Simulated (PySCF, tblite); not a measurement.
# AlF3: Lewis adducts, part 2 of 3

tblite 0.8.0 and PySCF 2.14.0. Atoms count from 0. Earlier steps stand in the parts before.

## (17) Harmonic vibrations (AlF4−): PBE0-D3(BJ)/ma-def2-SVP

What the job is given:

```
{"job": {"xc": "PBE0", "basis": "ma-def2-SVP", "d3": "d3bj", "grid": 2, "kind": "hessian"}, "charge": -1, "multiplicity": 1}
F     -0.779869    -1.374431     0.152998
Al     0.045843     0.023040    -0.388100
F      1.639680     0.017705     0.235014
F     -0.772862     1.422488     0.158605
F      0.093414     0.026137    -2.098511
```

Standard output:

```text
coarse grid: 5968 points
cycle   1  E = -641.0991316888  dE = -1.148e-01  |g| = 1.008e+00  |ddm| = 2.363e+00
cycle   2  E = -640.8845681541  dE =  2.146e-01  |g| = 1.561e+00  |ddm| = 1.566e+00
cycle   3  E = -641.2718215297  dE = -3.873e-01  |g| = 9.309e-03  |ddm| = 9.141e-01
cycle   4  E = -641.2718376245  dE = -1.609e-05  |g| = 3.391e-03  |ddm| = 1.908e-02
cycle   5  E = -641.2718393073  dE = -1.683e-06  |g| = 6.801e-04  |ddm| = 3.157e-03
final grid: 58312 points
cycle   6  E = -641.3523505638  dE = -1.785e-05  |g| = 7.246e-04  |ddm| = 1.102e-02
cycle   7  E = -641.3523506233  dE = -5.958e-08  |g| = 4.314e-04  |ddm| = 8.990e-04
cycle   8  E = -641.3523506407  dE = -1.735e-08  |g| = 2.690e-04  |ddm| = 3.512e-04
cycle   9  E = -641.3523506522  dE = -1.147e-08  |g| = 2.598e-05  |ddm| = 1.628e-04
cycle  10  E = -641.3523506522  dE = -8.492e-11  |g| = 1.189e-05  |ddm| = 2.415e-05
cycle  11  E = -641.3523506523  dE = -2.524e-11  |g| = 1.272e-06  |ddm| = 6.813e-06
converged SCF energy = -641.3523506523

mode    cm-1
  1     189.5
  2     191.0
  3     295.2
  4     295.6
  5     295.7
  6     609.9
  7     787.9
  8     789.3
  9     789.4
ZPE 25.381  H(298)-E 42.726  G(298)-E -46.177 kJ/mol  S 298.18 J/(mol K)
```

It took 44 s on 1 thread of Arm Neoverse V2, shared host; peak memory 1.2 GiB.

Zero-point energy 25.38 kJ/mol (xTB gave 22.62).

## (18) Single point (AlF4−): wB97X-D3(BJ)/ma-def2-TZVP

Geometry: PBE0-D3(BJ)/ma-def2-SVP.

What the job is given:

```
{"job": {"kind": "sp", "xc": "wB97X", "basis": "ma-def2-TZVP", "d3": "d3bj", "grid": 2}, "charge": -1, "multiplicity": 1}
F     -0.779869    -1.374431     0.152998
Al     0.045843     0.023040    -0.388100
F      1.639680     0.017705     0.235014
F     -0.772862     1.422488     0.158605
F      0.093414     0.026137    -2.098511
```

Standard output:

```text
coarse grid: 5968 points
cycle   1  E = -642.2357311677  dE = -2.144e-01  |g| = 1.120e+00  |ddm| = 1.846e+00
cycle   2  E = -642.2079122046  dE =  2.782e-02  |g| = 1.331e+00  |ddm| = 1.113e+00
cycle   3  E = -642.4362127133  dE = -2.283e-01  |g| = 4.075e-02  |ddm| = 5.264e-01
cycle   4  E = -642.4366501328  dE = -4.374e-04  |g| = 7.051e-03  |ddm| = 4.445e-02
cycle   5  E = -642.4366713945  dE = -2.126e-05  |g| = 2.004e-03  |ddm| = 1.196e-02
cycle   6  E = -642.4366726538  dE = -1.259e-06  |g| = 4.652e-04  |ddm| = 3.928e-03
final grid: 58312 points
cycle   7  E = -642.4485825219  dE = -8.952e-05  |g| = 1.274e-02  |ddm| = 1.893e-02
cycle   8  E = -642.4485794175  dE =  3.104e-06  |g| = 1.352e-02  |ddm| = 9.960e-03
cycle   9  E = -642.4486021256  dE = -2.271e-05  |g| = 4.106e-04  |ddm| = 5.004e-03
cycle  10  E = -642.4486021417  dE = -1.605e-08  |g| = 1.056e-04  |ddm| = 1.728e-04
cycle  11  E = -642.4486021429  dE = -1.225e-09  |g| = 1.239e-05  |ddm| = 6.447e-05
converged SCF energy = -642.4486021429
```

It took 4.2 s on 1 thread of Arm Neoverse V2, shared host; peak memory 0.65 GiB.

## (19) Single point (AlF4−): wB97X-D3(BJ)/ma-def2-TZVP in dichloromethane

Geometry: PBE0-D3(BJ)/ma-def2-SVP.

What the job is given:

```
{"job": {"kind": "sp", "xc": "wB97X", "basis": "ma-def2-TZVP", "d3": "d3bj", "grid": 2, "solvent": "dichloromethane"}, "charge": -1, "multiplicity": 1}
F     -0.779869    -1.374431     0.152998
Al     0.045843     0.023040    -0.388100
F      1.639680     0.017705     0.235014
F     -0.772862     1.422488     0.158605
F      0.093414     0.026137    -2.098511
```

Standard output:

```text
final grid: 58312 points
cycle   1  E = -642.5282849385  dE = -1.099e-04  |g| = 7.153e-03  |ddm| = 4.105e-02
cycle   2  E = -642.5282909158  dE = -5.977e-06  |g| = 6.422e-03  |ddm| = 1.160e-02
cycle   3  E = -642.5282964045  dE = -5.489e-06  |g| = 9.052e-04  |ddm| = 2.704e-03
cycle   4  E = -642.5282966341  dE = -2.296e-07  |g| = 7.214e-05  |ddm| = 2.085e-03
cycle   5  E = -642.5282966350  dE = -8.548e-10  |g| = 6.795e-06  |ddm| = 1.162e-04
converged SCF energy = -642.5282966350
```

Wall time 3.3 s (1 thread of Arm Neoverse V2, shared host); peak memory 0.69 GiB.

## (20) Geometry optimisation with GFN2-xTB

This step treats CAlF₃O, `[O+]#[C][Al-]([F])([F])[F]`.

What the job is given:

```
{"job": {"kind": "relax", "xc": "GFN2-xTB", "basis": "xTB"}, "charge": 0, "multiplicity": 1}
F     -0.806800    -1.432500    -0.016700
Al    -0.005300     0.011000    -0.034300
F      1.674500    -0.007300    -0.008600
F     -0.822000     1.447800    -0.031400
C      0.203900     0.103600    -2.024300
O      0.307800     0.163900    -3.165700
```

Standard output:

```text
step      E/eV     max force
  0    -589.16055    5.865
  1    -588.29338   22.058
  2    -589.30275    2.386
  3    -589.33561    1.168
  4    -589.38973    2.031
  5    -589.42731    2.357
  6    -589.48648    1.103
  7    -589.49341    0.267
  8    -589.49577    0.205
  9    -589.49806    0.328
 10    -589.49874    0.214
 11    -589.49915    0.050
 12    -589.49926    0.046
 13    -589.49934    0.065
 14    -589.49944    0.053
 15    -589.49955    0.033
 16    -589.49962    0.030
 17    -589.49966    0.033
 18    -589.49968    0.022
 19    -589.49969    0.013
 20    -589.49972    0.027
 21    -589.49979    0.062
 22    -589.49996    0.094
 23    -589.50028    0.063
 24    -589.50048    0.054
 25    -589.50065    0.040
 26    -589.50072    0.040
 27    -589.50102    0.169
 28    -589.50149    0.267
 29    -589.50237    0.327
 30    -589.50298    0.366
 31    -589.50360    0.153
 32    -589.50384    0.492
 33    -589.50467    0.145
 34    -589.50534    0.048
 35    -589.50574    0.311
 36    -589.50602    0.013
 37    -589.50611    0.020
 38    -589.50615    0.042
 39    -589.50616    0.012
 40    -589.50617    0.016
 41    -589.50619    0.033
 42    -589.50620    0.033
 43    -589.50621    0.015
 44    -589.50621    0.003
```

Step by step: (not every step is listed) (the energy doesn't fall at every step)

| step | energy from step 0 (eV) | largest force (eV/Å) |
| --- | --- | --- |
| 0 | 0.0000 | 5.8650 |
| 1 | 0.8672 | 22.0585 |
| 2 | -0.1422 | 2.3865 |
| 3 | -0.1751 | 1.1683 |
| 4 | -0.2292 | 2.0305 |
| 5 | -0.2668 | 2.3572 |
| 6 | -0.3259 | 1.1032 |
| 7 | -0.3329 | 0.2675 |
| 8 | -0.3352 | 0.2049 |
| 11 | -0.3386 | 0.0504 |
| 14 | -0.3389 | 0.0532 |
| 17 | -0.3391 | 0.0325 |
| 20 | -0.3392 | 0.0266 |
| 23 | -0.3397 | 0.0635 |
| 26 | -0.3402 | 0.0395 |
| 29 | -0.3418 | 0.3273 |
| 32 | -0.3433 | 0.4917 |
| 35 | -0.3452 | 0.3107 |
| 38 | -0.3456 | 0.0418 |
| 39 | -0.3456 | 0.0124 |
| 40 | -0.3456 | 0.0158 |
| 41 | -0.3456 | 0.0327 |
| 42 | -0.3457 | 0.0329 |
| 43 | -0.3457 | 0.0153 |
| 44 | -0.3457 | 0.0030 |

Close pairs (by a distance rule), those that changed most:

| bond | before (Å) | after (Å) | change (Å) |
| --- | --- | --- | --- |
| Al1–C4 | 2.003 | 2.117 | +0.114 |
| C4–O5 | 1.148 | 1.108 | -0.040 |
| Al1–F2 | 1.680 | 1.649 | -0.031 |
| F0–Al1 | 1.651 | 1.635 | -0.016 |
| Al1–F3 | 1.653 | 1.641 | -0.012 |

The next job starts from the end point, and lists it.

## (21) Infrared spectrum with GFN2-xTB

What the job is given:

```
{"job": {"kind": "ir", "xc": "GFN2-xTB", "basis": "xTB"}, "charge": 0, "multiplicity": 1}
F     -0.809316    -1.416947     0.263741
Al    -0.044003    -0.022778    -0.115836
F      1.604289     0.001007    -0.092214
F     -0.807117     1.414907     0.090106
C      0.070059     0.021995    -2.229192
O      0.538257     0.288348    -3.197654
```

Standard output:

```text
mode    cm-1     km/mol
  1       6.7      0.01
  2      53.7      2.34
  3     159.8     15.76
  4     171.8     15.74
  5     221.3     35.89
  6     245.3     19.06
  7     268.9     35.51
  8     376.0     63.29
  9     629.0     17.89
 10     843.5    158.55
 11     876.5    171.15
 12    2313.3    208.17
ZPE 36.879  H(298)-E 60.119  G(298)-E -50.649 kJ/mol  S 371.52 J/(mol K)
```

The strongest bands and the atoms that carry them (share of the mass-weighted mode):

| cm⁻¹ | km/mol | atoms |
| --- | --- | --- |
| 221 | 35.9 | F3 25 %, F2 19 %, F0 19 %, Al1 16 % |
| 245 | 19.1 | C4 43 %, F2 13 %, F3 13 %, Al1 13 % |
| 269 | 35.5 | C4 54 %, F2 13 %, Al1 13 % |
| 376 | 63.3 | Al1 58 %, C4 23 %, O5 12 % |
| 629 | 17.9 | F2 35 %, F3 31 %, F0 29 % |
| 844 | 158.6 | Al1 51 %, F2 28 %, F3 18 % |
| 876 | 171.2 | Al1 53 %, F0 31 %, F3 15 % |
| 2313 | 208.2 | C4 58 %, O5 42 % |

## (22) Geometry optimisation at PBE0-D3(BJ)/ma-def2-SVP

This step treats CAlF₃O, `[O+]#[C][Al-]([F])([F])[F]`.

Settings changed since step 21:

```diff
@@ -1,2 +1,2 @@
-{"job": {"kind": "ir", "xc": "GFN2-xTB", "basis": "xTB"}, "charge": 0, "multiplicity": 1}
+{"job": {"xc": "PBE0", "basis": "ma-def2-SVP", "d3": "d3bj", "grid": 1, "kind": "geom"}, "charge": 0, "multiplicity": 1}
 F     -0.809316    -1.416947     0.263741
```

Standard output:

```text
step   0  E = -654.60873942  max force = 0.030294
step   1  E = -654.61309636  max force = 0.003345
step   2  E = -654.61390475  max force = 0.002592
step   3  E = -654.61349658  max force = 0.045833
step   4  E = -654.61446389  max force = 0.001644
step   5  E = -654.61451217  max force = 0.001039
step   6  E = -654.61453649  max force = 0.000152
step   7  E = -654.61453635  max force = 0.000098
optimisation converged
```

Run time: 24 s. Hardware: 1 thread of Arm Neoverse V2, shared host; peak memory 0.44 GiB.

Relaxation path: (the energy doesn't fall at every step)

| step | energy from step 0 (eV) | largest force component (eV/Å) |
| --- | --- | --- |
| 0 | 0.0000 | 1.5578 |
| 1 | -0.1186 | 0.1720 |
| 2 | -0.1406 | 0.1333 |
| 3 | -0.1294 | 2.3568 |
| 4 | -0.1558 | 0.0845 |
| 5 | -0.1571 | 0.0534 |
| 6 | -0.1577 | 0.0078 |
| 7 | -0.1577 | 0.0050 |

Distances of close pairs at the start and the end, largest changes first:

| bond | before (Å) | after (Å) | change (Å) |
| --- | --- | --- | --- |
| Al1–C4 | 2.117 | 2.183 | +0.066 |
| F0–Al1 | 1.635 | 1.667 | +0.032 |
| Al1–F3 | 1.641 | 1.668 | +0.027 |
| Al1–F2 | 1.649 | 1.667 | +0.019 |
| C4–O5 | 1.108 | 1.118 | +0.010 |

The end geometry stands in the next job.

| at the end point | value |
| --- | --- |
| point group (found at 0.08 Å tolerance) | C3v |
| rotational constants (GHz, main isotopes) | 3.232, 1.870, 1.870 |
| dipole moment (D) | 3.47 |

## (23) Harmonic vibrations (CAlF₃O): PBE0-D3(BJ)/ma-def2-SVP

What the job is given:

```
{"job": {"xc": "PBE0", "basis": "ma-def2-SVP", "d3": "d3bj", "grid": 2, "kind": "hessian"}, "charge": 0, "multiplicity": 1}
F     -0.831431    -1.418465    -0.013803
Al     0.021785     0.013181    -0.063856
F      1.651281    -0.013220     0.288770
F     -0.810589     1.448828     0.102058
C      0.214822     0.101260    -2.236184
O      0.301441     0.147691    -3.350230
```

Standard output:

```text
coarse grid: 7056 points
cycle   1  E = -654.3145667436  dE =  4.110e-01  |g| = 1.044e+00  |ddm| = 2.932e+00
cycle   2  E = -653.7727074798  dE =  5.419e-01  |g| = 2.062e+00  |ddm| = 2.225e+00
cycle   3  E = -654.5083658211  dE = -7.357e-01  |g| = 2.505e-01  |ddm| = 1.424e+00
cycle   4  E = -654.5188365143  dE = -1.047e-02  |g| = 7.199e-02  |ddm| = 1.887e-01
cycle   5  E = -654.5197648366  dE = -9.283e-04  |g| = 5.032e-03  |ddm| = 4.735e-02
cycle   6  E = -654.5197692400  dE = -4.403e-06  |g| = 1.126e-03  |ddm| = 4.481e-03
final grid: 69120 points
cycle   7  E = -654.6144225503  dE = -1.672e-06  |g| = 1.269e-02  |ddm| = 1.829e-02
cycle   8  E = -654.6143006459  dE =  1.219e-04  |g| = 2.855e-02  |ddm| = 2.393e-02
cycle   9  E = -654.6144525770  dE = -1.519e-04  |g| = 4.992e-04  |ddm| = 1.686e-02
cycle  10  E = -654.6144526049  dE = -2.788e-08  |g| = 2.649e-04  |ddm| = 4.063e-04
cycle  11  E = -654.6144526160  dE = -1.115e-08  |g| = 3.566e-05  |ddm| = 2.127e-04
cycle  12  E = -654.6144526162  dE = -2.084e-10  |g| = 7.975e-06  |ddm| = 4.243e-05
cycle  13  E = -654.6144526162  dE = -1.205e-11  |g| = 2.903e-06  |ddm| = 5.924e-06
converged SCF energy = -654.6144526162

mode    cm-1
  1      70.9
  2      71.1
  3     221.0
  4     222.1
  5     222.7
  6     336.8
  7     338.2
  8     357.3
  9     668.7
 10     912.9
 11     913.5
 12    2366.8
ZPE 40.088  H(298)-E 61.811  G(298)-E -41.048 kJ/mol  S 344.99 J/(mol K)
```

Wall time 86 s (1 thread of Arm Neoverse V2, shared host); peak memory 1.6 GiB.

Zero-point energy 40.09 kJ/mol (xTB gave 36.88).

## (24) Single point (CAlF3O): wB97X-D3(BJ)/ma-def2-TZVP

Geometry: PBE0-D3(BJ)/ma-def2-SVP.

What the job is given:

```
{"job": {"kind": "sp", "xc": "wB97X", "basis": "ma-def2-TZVP", "d3": "d3bj", "grid": 2}, "charge": 0, "multiplicity": 1}
F     -0.831431    -1.418465    -0.013803
Al     0.021785     0.013181    -0.063856
F      1.651281    -0.013220     0.288770
F     -0.810589     1.448828     0.102058
C      0.214822     0.101260    -2.236184
O      0.301441     0.147691    -3.350230
```

Standard output:

```text
coarse grid: 7056 points
cycle   1  E = -655.5037061907  dE =  3.503e-01  |g| = 1.188e+00  |ddm| = 2.174e+00
cycle   2  E = -655.3603530449  dE =  1.434e-01  |g| = 1.649e+00  |ddm| = 1.470e+00
cycle   3  E = -655.7607727390  dE = -4.004e-01  |g| = 1.554e-01  |ddm| = 7.400e-01
cycle   4  E = -655.7637069476  dE = -2.934e-03  |g| = 7.508e-02  |ddm| = 9.086e-02
cycle   5  E = -655.7646807186  dE = -9.738e-04  |g| = 9.240e-03  |ddm| = 4.444e-02
cycle   6  E = -655.7647024162  dE = -2.170e-05  |g| = 2.036e-03  |ddm| = 1.055e-02
cycle   7  E = -655.7647036315  dE = -1.215e-06  |g| = 3.276e-04  |ddm| = 3.999e-03
final grid: 69120 points
cycle   8  E = -655.7785889141  dE = -7.067e-05  |g| = 1.083e-02  |ddm| = 2.130e-02
cycle   9  E = -655.7785828430  dE =  6.071e-06  |g| = 1.239e-02  |ddm| = 8.707e-03
cycle  10  E = -655.7786035625  dE = -2.072e-05  |g| = 1.121e-03  |ddm| = 4.930e-03
cycle  11  E = -655.7786037233  dE = -1.608e-07  |g| = 5.295e-04  |ddm| = 6.130e-04
cycle  12  E = -655.7786037651  dE = -4.184e-08  |g| = 6.100e-05  |ddm| = 2.184e-04
cycle  13  E = -655.7786037656  dE = -5.075e-10  |g| = 9.984e-06  |ddm| = 5.050e-05
converged SCF energy = -655.7786037656
```

Wall time 8.2 s (1 thread of Arm Neoverse V2, shared host); peak memory 0.84 GiB.

## (25) Single point (CAlF₃O): wB97X-D3(BJ)/ma-def2-TZVP in dichloromethane

Geometry: PBE0-D3(BJ)/ma-def2-SVP.

What the job is given:

```
{"job": {"kind": "sp", "xc": "wB97X", "basis": "ma-def2-TZVP", "d3": "d3bj", "grid": 2, "solvent": "dichloromethane"}, "charge": 0, "multiplicity": 1}
F     -0.831431    -1.418465    -0.013803
Al     0.021785     0.013181    -0.063856
F      1.651281    -0.013220     0.288770
F     -0.810589     1.448828     0.102058
C      0.214822     0.101260    -2.236184
O      0.301441     0.147691    -3.350230
```

Standard output:

```text
final grid: 69120 points
cycle   1  E = -655.7920754968  dE = -7.734e-04  |g| = 2.066e-02  |ddm| = 1.482e-01
cycle   2  E = -655.7921331233  dE = -5.763e-05  |g| = 1.848e-02  |ddm| = 3.271e-02
cycle   3  E = -655.7921791914  dE = -4.607e-05  |g| = 3.161e-03  |ddm| = 9.345e-03
cycle   4  E = -655.7921826182  dE = -3.427e-06  |g| = 7.012e-04  |ddm| = 5.091e-03
cycle   5  E = -655.7921829199  dE = -3.017e-07  |g| = 9.818e-05  |ddm| = 1.845e-03
cycle   6  E = -655.7921829228  dE = -2.932e-09  |g| = 5.650e-05  |ddm| = 1.861e-04
converged SCF energy = -655.7921829228
```

It took 6.2 s on 1 thread of Arm Neoverse V2, shared host; peak memory 0.94 GiB.

## (26) Single point (CO): wB97X-D3(BJ)/ma-def2-TZVP in dichloromethane

Geometry: PBE0-D3(BJ)/ma-def2-SVP.

What the job is given:

```
{"job": {"kind": "sp", "xc": "wB97X", "basis": "ma-def2-TZVP", "d3": "d3bj", "grid": 2, "solvent": "dichloromethane"}, "charge": 0, "multiplicity": 1}
C      0.566847    -0.005955    -0.005516
O     -0.561347     0.008487    -0.022800
```

Standard output:

```text
final grid: 22416 points
cycle   1  E = -113.3867366203  dE = -3.084e-05  |g| = 3.480e-03  |ddm| = 4.057e-02
cycle   2  E = -113.3867381826  dE = -1.562e-06  |g| = 3.424e-03  |ddm| = 1.204e-02
cycle   3  E = -113.3867401807  dE = -1.998e-06  |g| = 8.582e-04  |ddm| = 2.289e-03
cycle   4  E = -113.3867403736  dE = -1.929e-07  |g| = 1.486e-04  |ddm| = 2.492e-03
cycle   5  E = -113.3867403839  dE = -1.032e-08  |g| = 1.367e-05  |ddm| = 7.771e-04
cycle   6  E = -113.3867403840  dE = -1.131e-10  |g| = 3.556e-06  |ddm| = 4.174e-05
converged SCF energy = -113.3867403840
```

Run time: 0.36 s. Hardware: 1 thread of Arm Neoverse V2, shared host.

## (27) Optimising the geometry with GFN2-xTB

This step treats AlBrF3−, `[F][Al-]([F])([F])[Br]`.

What the job is given:

```
{"job": {"kind": "relax", "xc": "GFN2-xTB", "basis": "xTB"}, "charge": -1, "multiplicity": 1}
F     -0.806800    -1.432500    -0.016700
Al    -0.005300     0.011000    -0.034300
F      1.674500    -0.007300    -0.008600
F     -0.822000     1.447800    -0.031400
Br     0.104600    -0.264700     2.514700
```

Standard output:

```text
step      E/eV     max force
  0    -542.11409    3.448
  1    -542.32465    3.114
  2    -542.87371    0.891
  3    -542.92338    1.451
  4    -542.98958    1.091
  5    -543.10338    0.739
  6    -543.11373    0.477
  7    -543.11910    0.072
  8    -543.11929    0.072
  9    -543.12078    0.103
 10    -543.12173    0.117
 11    -543.12252    0.099
 12    -543.12285    0.055
 13    -543.12303    0.039
 14    -543.12314    0.036
 15    -543.12322    0.031
 16    -543.12328    0.029
 17    -543.12335    0.034
 18    -543.12342    0.030
 19    -543.12345    0.014
 20    -543.12345    0.003
```

The steps of the relaxation:

| step | energy from step 0 (eV) | largest force (eV/Å) |
| --- | --- | --- |
| 0 | 0.0000 | 3.4480 |
| 1 | -0.2106 | 3.1144 |
| 2 | -0.7596 | 0.8911 |
| 3 | -0.8093 | 1.4512 |
| 4 | -0.8755 | 1.0908 |
| 5 | -0.9893 | 0.7390 |
| 6 | -0.9996 | 0.4769 |
| 7 | -1.0050 | 0.0715 |
| 8 | -1.0052 | 0.0725 |
| 9 | -1.0067 | 0.1032 |
| 10 | -1.0076 | 0.1167 |
| 11 | -1.0084 | 0.0987 |
| 12 | -1.0088 | 0.0551 |
| 13 | -1.0089 | 0.0391 |
| 14 | -1.0091 | 0.0358 |
| 15 | -1.0091 | 0.0313 |
| 16 | -1.0092 | 0.0295 |
| 17 | -1.0093 | 0.0343 |
| 18 | -1.0093 | 0.0304 |
| 19 | -1.0094 | 0.0145 |
| 20 | -1.0094 | 0.0035 |

Close pairs (by a distance rule), those that changed most:

| bond | before (Å) | after (Å) | change (Å) |
| --- | --- | --- | --- |
| Al1–Br4 | 2.566 | 2.297 | -0.269 |
| F0–Al1 | 1.651 | 1.680 | +0.029 |
| Al1–F3 | 1.653 | 1.680 | +0.027 |
| Al1–F2 | 1.680 | 1.680 | -0.000 |

The end geometry stands in the next job.

## (28) Vibrational analysis with GFN2-xTB

What the job is given:

```
{"job": {"kind": "ir", "xc": "GFN2-xTB", "basis": "xTB"}, "charge": -1, "multiplicity": 1}
F     -0.781317    -1.386205    -0.253696
Al     0.026271    -0.040867     0.346316
F      1.608172    -0.009131    -0.217844
F     -0.779358     1.367014    -0.090395
Br     0.071245    -0.176463     2.639269
```

Standard output:

```text
mode    cm-1     km/mol
  1     121.5      0.30
  2     121.6      0.30
  3     201.9     51.72
  4     215.1     34.66
  5     215.2     34.74
  6     390.8     48.38
  7     615.2    139.98
  8     728.6    191.25
  9     728.9    191.19
ZPE 19.970  H(298)-E 39.585  G(298)-E -61.795 kJ/mol  S 340.03 J/(mol K)
```

Which atoms move in the most intense modes:

| cm⁻¹ | km/mol | atoms |
| --- | --- | --- |
| 122 | 0.3 | F0 45 %, F3 27 %, F2 15 % |
| 202 | 51.7 | Br4 33 %, F2 22 %, F0 22 %, F3 22 % |
| 215 | 34.7 | F2 30 %, F3 27 %, Al1 23 %, F0 18 % |
| 215 | 34.7 | F0 32 %, F3 23 %, Al1 23 %, F2 21 % |
| 391 | 48.4 | Al1 49 %, Br4 18 %, F0 11 %, F3 11 % |
| 615 | 140.0 | Al1 33 %, F0 22 %, F3 22 %, F2 22 % |
| 729 | 191.2 | Al1 51 %, F0 32 %, F3 13 % |
| 729 | 191.2 | Al1 51 %, F2 29 %, F3 19 % |

## (29) Relaxing the molecule at PBE0-D3(BJ)/ma-def2-SVP

This step treats AlBrF3−, `[F][Al-]([F])([F])[Br]`.

What the job is given:

```
{"job": {"xc": "PBE0", "basis": "ma-def2-SVP", "d3": "d3bj", "grid": 1, "kind": "geom"}, "charge": -1, "multiplicity": 1}
F     -0.781317    -1.386205    -0.253696
Al     0.026271    -0.040867     0.346316
F      1.608172    -0.009131    -0.217844
F     -0.779358     1.367014    -0.090395
Br     0.071245    -0.176463     2.639269
```

Standard output:

```text
step   0  E = -3115.22374299  max force = 0.012755
step   1  E = -3115.22521054  max force = 0.004529
step   2  E = -3115.22532232  max force = 0.000776
step   3  E = -3115.22534038  max force = 0.000353
step   4  E = -3115.22516067  max force = 0.007647
step   5  E = -3115.22535857  max force = 0.004103
step   6  E = -3115.22538721  max force = 0.003051
step   7  E = -3115.22541483  max force = 0.001024
step   8  E = -3115.22541879  max force = 0.000162
optimisation converged
```

Run time: 34 s. Hardware: 1 thread of Arm Neoverse V2, shared host; peak memory 0.44 GiB.

Step by step: (the energy doesn't fall at every step)

| step | energy from step 0 (eV) | largest force component (eV/Å) |
| --- | --- | --- |
| 0 | 0.0000 | 0.6559 |
| 1 | -0.0399 | 0.2329 |
| 2 | -0.0430 | 0.0399 |
| 3 | -0.0435 | 0.0182 |
| 4 | -0.0386 | 0.3932 |
| 5 | -0.0440 | 0.2110 |
| 6 | -0.0447 | 0.1569 |
| 7 | -0.0455 | 0.0527 |
| 8 | -0.0456 | 0.0083 |

Distances of close pairs at the start and the end, largest changes first:

| bond | before (Å) | after (Å) | change (Å) |
| --- | --- | --- | --- |
| Al1–Br4 | 2.297 | 2.350 | +0.053 |
| Al1–F2 | 1.680 | 1.705 | +0.025 |
| Al1–F3 | 1.680 | 1.705 | +0.025 |
| F0–Al1 | 1.680 | 1.704 | +0.024 |

The final coordinates are the input of the step that follows.

| at the end point | value |
| --- | --- |
| point group (found at 0.08 Å tolerance) | C3v |
| rotational constants (GHz, main isotopes) | 3.406, 1.325, 1.325 |

(Continued in part 3 of 3.)
